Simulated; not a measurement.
# RuS (rocksalt): from the first guess to the electronic structure, part 2 of 2

Aim: bring RuS (rocksalt) to zero pressure, then compute its bands, density of states and charges. The cell was built by placing the elements on the sites of a structure type; the runs don't test whether it is the stable form.

DFT r²SCAN, scalar-relativistic, plane waves, PAW (the target; the first runs use scalar-relativistic PBE). Earlier steps stand in the parts before.

**8. Bands and density of states at the final cell**

The input, input.yaml:

```yaml
crystal:
  lattice:
    - [0.0, 2.448642206, 2.448642206]
    - [2.448642206, 0.0, 2.448642206]
    - [2.448642206, 2.448642206, 0.0]
  atoms:
    - { symbol: Ru, position: [0.5, 0.5, 0.5] }
    - { symbol: S, position: [0.0, 0.0, 0.0] }
basis:
  ecutwfc: 500
  ecutrho_ratio: 4
kpoints:
  mp_grid: { grid: [12, 12, 12] }
  band_path:
    path:
      - [[0.0, 0.0, 0.0], [0.5, 0.0, 0.5], [0.625, 0.25, 0.625]]
      - [[0.375, 0.375, 0.75], [0.0, 0.0, 0.0], [0.5, 0.5, 0.5], [0.5, 0.25, 0.75], [0.5, 0.0, 0.5]]
    npoints: 14
hamiltonian:
  xc: r2scan
scf:
  occupations: { method: gaussian, width: 0.05 }
  n_extra_bands: 11
output:
  forces: true
  stress: true
  eigenvalues: true
  populations: true
  dos: { projected: true, de: 0.02, nscf_kmesh: { grid: [18, 18, 18] } }
  bader: true
  write_density: true
  write_potential: true
  elf: true
  volumetric_format: npy
```

Command:

```bash
$ dft run input.yaml --threads 2 --pin off --max-ram 2662MiB --backend cpu --events-out ev --progress --plain --runs-dir out
```

Output:

```text
Warning: RAYON_NUM_THREADS=2 ignored (pool sized by the plan → 2); use --threads N
scf.n_extra_bands = 11 over 11 filled bands (N_el = 22.0): the run solves 22 bands
Engine: dft, aarch64-unknown-linux-gnu
Pseudopotentials: kind: paw
Pseudopotential: Ru, paw, valence charge 16, recommended cutoff 500 eV (meta_gga), Ru.paw
Pseudopotential: S, paw, valence charge 6, recommended cutoff 500 eV (meta_gga), S.paw
Functional definition: r2SCAN
  parameter k0 = 0.174
  parameter k1 = 0.065
  parameter a1 = 4.9479
  exchange = r2scan_x(k0 = k0, k1 = k1, a1 = a1)
  correlation = r2scan_c
Crystal: 2 atoms, lattice volume = 29.363 Å³
Basis set: ecut = 500 eV, 725 PW (Γ), exchange–correlation on 108×108×108 points (64 copies of the dense FFT grid, shifted against one another)
Bands: 22, of which v1, the nominal top of the filled ones, is band 11 counted from 1 (10 counted from 0)
Symmetry: 48 space group operations
Space group: Fm-3m (ITA 225), of the structure as read, at distance tolerance 3.1e-5 Å
k-points: 72 of 1728
Non-local potential: Ru, projectors of the file, l = 0: 3, l = 1: 2, l = 2: 2, l = 3: 1
Non-local potential: S, projectors of the file, l = 0: 2, l = 1: 2, l = 2: 2
PAW form: soft (Blöchl's): semilocal exchange-correlation on the pseudo side does not see the compensation charge
PAW frozen core: Ru, regenerated for the run's functional (the file was generated under x = pbe(κ = 0.804, μ = 0.2195149727645171), c = pbe(β = 0.06672455060314922))
PAW frozen core: S, regenerated for the run's functional (the file was generated under x = pbe(κ = 0.804, μ = 0.2195149727645171), c = pbe(β = 0.06672455060314922))
PAW one-centre angular grid: Ru, 590 points (default); XC on 160 Gauss nodes
PAW one-centre angular grid: S, 302 points (default); XC on 160 Gauss nodes
Initial density: superposition of atomic densities (neutral atoms: chi_scale 0, normalization atom), corrected by the library's trained network
Initial wavefunctions: pseudopotential atomic-orbital guess
Functional: x = r2scan, c = r2scan; τ floored in thin density (d = 2e-4 eV/Å³)
SCF iter   1: F=—  HF=-6796.007312 eV  |F-HF|=—  |Δ(HF+E_count)|=         —  Δρ=1.51e-2  dr2=2.12e-2  dr2_τ=6.43e-2  ethr=1.77e-3  ⟨swp⟩=5.2  Hψ=8432  notcnv=0  defer=139
preconditioner: auto → Kerker (q_TF=auto, 2.600 Å⁻¹)  [metal: Δε(μ)=0.001 eV  Ē_g=16.904 eV  σ=0.050 eV  W_gap=0.02  n_scr=14 (ndim 8)  ℏωp=25.6 eV  f_vac=0.000  D(μ)=6.47/eV (n_scr^D=136)]
SCF iter   2: F=—  HF=-6796.061624 eV  |F-HF|=—  |Δ(HF+E_count)|=   5.43e-2  Δρ=1.05e-2  dr2=6.86e-3  dr2_τ=6.19e-4  ethr=9.64e-5  ⟨swp⟩=3.0  Hψ=3449  notcnv=0  defer=266
SCF iter   3: F=—  HF=-6796.065109 eV  |F-HF|=—  |Δ(HF+E_count)|=   3.48e-3  Δρ=3.46e-3  dr2=1.03e-3  dr2_τ=1.29e-4  ethr=3.12e-5  ⟨swp⟩=1.0  Hψ=1318  notcnv=0  defer=266
SCF iter   4: F=—  HF=-6796.065572 eV  |F-HF|=—  |Δ(HF+E_count)|=   4.63e-4  Δρ=4.09e-4  dr2=2.37e-5  dr2_τ=5.69e-6  ethr=4.70e-6  ⟨swp⟩=2.2  Hψ=2063  notcnv=0  defer=266
SCF iter   5: F=—  HF=-6796.065582 eV  |F-HF|=—  |Δ(HF+E_count)|=   1.03e-5  Δρ=1.09e-4  dr2=1.77e-6  dr2_τ=2.81e-7  ethr=1.08e-7  ⟨swp⟩=2.1  Hψ=1646  notcnv=0  defer=266
SCF iter   6: F=-6796.065584 eV  HF=-6796.065584 eV  |F-HF|=2.83e-8  |Δ(HF+E_count)|=   1.53e-6  Δρ=2.30e-5  dr2=4.32e-8  dr2_τ=7.82e-9  ethr=4.55e-10  ⟨swp⟩=10.8  Hψ=11215  notcnv=0
SCF 1 converged in 6 iterations: F = -6796.065584 eV  dr2 = 4.32e-8
NSCF: frozen V_eff on 86 k-points
NSCF: frozen V_eff on 195 k-points
SCF converged after 6 iterations
Free energy (F): -6796.065584 eV
Harris-Foulkes:  -6796.065584 eV  (|F-HF|=2.83e-8)
Internal energy: -6796.058809 eV  (E = F + TS)
E sigma→0 (E₀):  -6796.062196 eV
Entropy (-TS):   -0.006775 eV (-3.387 meV/atom)
Fermi energy:    15.964286 eV
--- Per-component energies (eV) ---
  E_band       = -129.085307
  E_kinetic    = 626.764995
  E_local      = -1754.562405  (includes V_loc(G=0)·N_el)
  E_nonlocal   = 376.068354
  E_hartree    = 598.714555
  E_xc         = -275.951126
  E_vxc        = -360.433960  (∫ρ·V_xc dr)
  E_paw        = -4090.842639  (= ΣΔE_a)
  E_vpaw       = -236.978409  (= ΣTr[D̂ρ^β])
  E_aug_tail   = 0.000093  (compensation charges beyond the density's cutoff)
  E_vtau       = 22.627790  (kinetic-family band-sum trace: ∫τ·v_τ [+ j·A + Jᵃ·Aᵃ] dr)
  E_ewald      = -2275.829914
  E_core_change = -0.420722  (= ΣΔE_core)
  E_smearing   = -0.006775  (= −TS)
  E_closure    = 0.000000  (closes the sum)
  Σ components = -6796.065584   (vs F -6796.065584, Δ=0.00e0)
--- Forces (eV/Å), atoms counted from 1 ---
  atom   1  Ru     0.00000000    -0.00000000     0.00000000
  atom   2  S     -0.00000000     0.00000000    -0.00000000
  max |Σ_I F_I| component: 6.01e-29 eV/Å
--- Stress (GPa, compression-positive) ---
        0.108678       0.000000       0.000000
        0.000000       0.108678      -0.000000
       -0.000000      -0.000000       0.108678
  P = ⅓ Tr σ = 0.1087 GPa (1.087 kbar)
--- Band table (eV; the first three rows and the last of 72) ---
  k-point 0: bands = ["-58.3075", "-27.5762", "-27.5762", "-27.5762", "-0.4326", "13.4820", "13.4820", "13.4820", "13.7785", "13.7785", "13.7785", "13.8522", "13.8522", "21.1607", "27.3045", "28.5062", "28.5062", "28.5062", "33.0487", "33.0487", "34.7502", "34.7502"]
  k-point 1: bands = ["-58.3071", "-27.5826", "-27.5770", "-27.5770", "-0.3330", "12.6332", "12.6835", "12.6835", "13.6253", "13.6253", "14.2629", "15.0316", "15.0316", "21.5914", "26.8436", "28.3194", "28.3194", "28.8676", "31.9544", "31.9544", "34.8864", "36.0096"]
  k-point 2: bands = ["-58.3059", "-27.6001", "-27.5791", "-27.5791", "-0.0459", "11.3876", "11.7531", "11.7531", "13.8919", "13.8919", "14.6531", "16.3528", "16.3528", "22.5026", "25.9431", "27.6413", "27.6413", "29.8059", "30.7304", "30.7304", "35.2740", "37.8393"]
  k-point 71: bands = ["-58.2988", "-27.6344", "-27.6344", "-27.6120", "1.3431", "9.9624", "10.0153", "10.0153", "15.1138", "15.1138", "15.7663", "16.4530", "16.6239", "24.2987", "25.4918", "25.4918", "26.3553", "30.8346", "33.0418", "33.0418", "35.6512", "40.4426"]
--- Löwdin populations: 2 sites ---
  site symbol       q [e]
     0     Ru     15.8224
     1      S      6.0560
  spilling = 0.005526 (of n_electrons = 22.000000)
--- Bader charges: 2 sites ---
  site symbol  charge [e]  shift [e]
     0     Ru      0.6580     0.0035
     1      S     -0.6580     0.0035
  estimated error of the sums over rays = 3.0e-4 e
```

It took 13 s on 2 threads of Arm Neoverse V2, shared host; peak memory 0.42 GiB.

This gives: volume 14.682 Å³/atom, pressure 0.11 GPa, a metal on this mesh.

From the band file, the three levels under and over the Fermi level at the path's corners (eV, zero at the Fermi level):

```
point             filled           empty
    Γ  -2.19 -2.11 -2.11            5.20
    X  -1.31 -0.20 -0.20       1.21 3.81
    U  -5.11 -1.98 -0.49  0.02 0.89 1.22
    K  -5.11 -1.98 -0.49  0.02 0.89 1.22
    L  -5.94 -0.68 -0.68  0.12 4.13 4.57
    W  -0.85 -0.85 -0.20       0.49 0.66
```

Empty levels over 7.0 eV, where the set of bands solved is no longer complete, are left out.

Bands that cross the Fermi level on the path (counted from 0), with the number of crossings: 10: 6, 11: 6, 12: 3.

Counts of states by energy window, in eV from the Fermi level:

```
from  to  total  Ru 4d  S 3p
  -7  -6   1.10   0.22  0.78
  -6  -5   2.87   1.09  1.72
  -5  -4   1.06   0.41  0.64
  -4  -3   0.27   0.13  0.13
  -3  -2   0.63   0.52  0.10
  -2  -1   1.64   1.46  0.13
  -1   0   3.43   3.00  0.31
   0   1   1.53   1.07  0.32
   1   2   1.03   0.61  0.24
   2   3   0.87   0.47  0.27
   3   4   0.64   0.31  0.25
   4   5   0.30   0.09  0.08
   5   6   0.42   0.02  0.03
```

The projection uses the shells of the potentials' files: it has no valence p orbitals on Ru, so such weight is missing from the shares.

The maps below are laid out on this run's own conventional cell (a, b, c = 4.897, 4.897, 4.897 Å).

Density in a lattice plane of the grid's cell (edges 4.90 and 4.90 Å, at 0.000 of the third edge), which holds Ru and S.

Values in e/Å³, 12 rows by 12 columns:
```
 0.90  1.09  0.72  0.40  1.11  5.29  7.29  5.28  1.11  0.40  0.72  1.09
 0.92  0.72  0.37  0.23  0.40  1.11  1.59  1.11  0.40  0.23  0.37  0.72
 0.50  0.40  0.23  0.16  0.23  0.40  0.50  0.40  0.23  0.16  0.23  0.40
 1.59  1.11  0.40  0.23  0.37  0.72  0.92  0.72  0.37  0.23  0.40  1.11
 7.29  5.29  1.11  0.40  0.72  1.09  0.90  1.09  0.72  0.40  1.11  5.28
10.05  7.29  1.59  0.50  0.92  0.90 -0.03  0.90  0.92  0.50  1.59  7.29
 7.29  5.28  1.11  0.40  0.72  1.09  0.90  1.09  0.72  0.40  1.11  5.29
 1.59  1.11  0.40  0.23  0.37  0.72  0.92  0.72  0.37  0.23  0.40  1.11
 0.50  0.40  0.23  0.16  0.23  0.40  0.50  0.40  0.23  0.16  0.23  0.40
 0.92  0.72  0.37  0.23  0.40  1.11  1.59  1.11  0.40  0.23  0.37  0.72
 0.90  1.09  0.72  0.40  1.11  5.28  7.29  5.29  1.11  0.40  0.72  1.09
-0.03  0.90  0.92  0.50  1.59  7.29 10.05  7.29  1.59  0.50  0.92  0.90
```
Columns run along the first of these edges and rows up along the second, over one cell in 12 and 12 even steps from the bottom left corner. Atoms in the plane (fractional): Ru at (0.00, 0.50), Ru at (0.50, 0.00), S at (0.00, 0.00), S at (0.50, 0.50).

ELF in the same plane.

Ten even steps from '0' (0.02) to '9' (0.83):
```
126997313676467631379962
679996323677677632369997
999974212444444421247999
887642111221112211124678
433321112333433321112333
112211124678887642111221
444421247999999974212444
677632369997679996323677
467631379962126997313676
136531489940004998413563
467631379962126997313676
677632369997679996323677
444421247999999974212444
112211124678887642111221
433321112333433321112333
887642111221112211124678
999974212444444421247999
679996323677677632369997
126997313676467631379962
004998413563136531489940
```
Columns run along the first of these edges and rows up along the second, over one cell in 24 and 20 even steps from the bottom left corner. Atoms in the plane (fractional): Ru at (0.00, 0.50), Ru at (0.50, 0.00), S at (0.00, 0.00), S at (0.50, 0.50).

Both are smooth fields of the valence electrons: close to the nuclei they are not physical.

Maxima of ELF outside the ion cores: 0.84 in the shell around S, 0.8 Å from S.

**9. Results**

What follows sums up all 2 parts. Changes of volume or cell count from the first structure of part 1.

```
                     quantity                                                                      value
                  space group                                                            Fm-3m (No. 225)
            conventional cell  a = 4.897 Å, b = 4.897 Å, c = 4.897 Å, α = 90.00°, β = 90.00°, γ = 90.00°
                       volume                                                             14.682 Å³/atom
                     pressure                                                                   0.11 GPa
                          gap                                                               none (metal)
    states at the Fermi level    about 2.6 (mean within 0.5 eV; 5.1 at the level itself) per eV per cell
                Bader charges                                                        Ru +0.66; S -0.66 e
highest ELF outside the cores                                                   0.84, about 0.8 Å from S
```

In words: Over the 5 runs shown the cell moved from 16.19 to 14.68 Å³/atom, a change of -9.3 %, where the pressure is zero within 0.11 GPa. Bands cross the Fermi level, so it is a metal at this level; the largest share of the states at the Fermi level is Ru 4d (82 % of the projected weight). Ru gives up the most charge, +0.66 e by Bader's partition. A separate test found that a distortion of this cell lowers its energy, so it is no minimum.
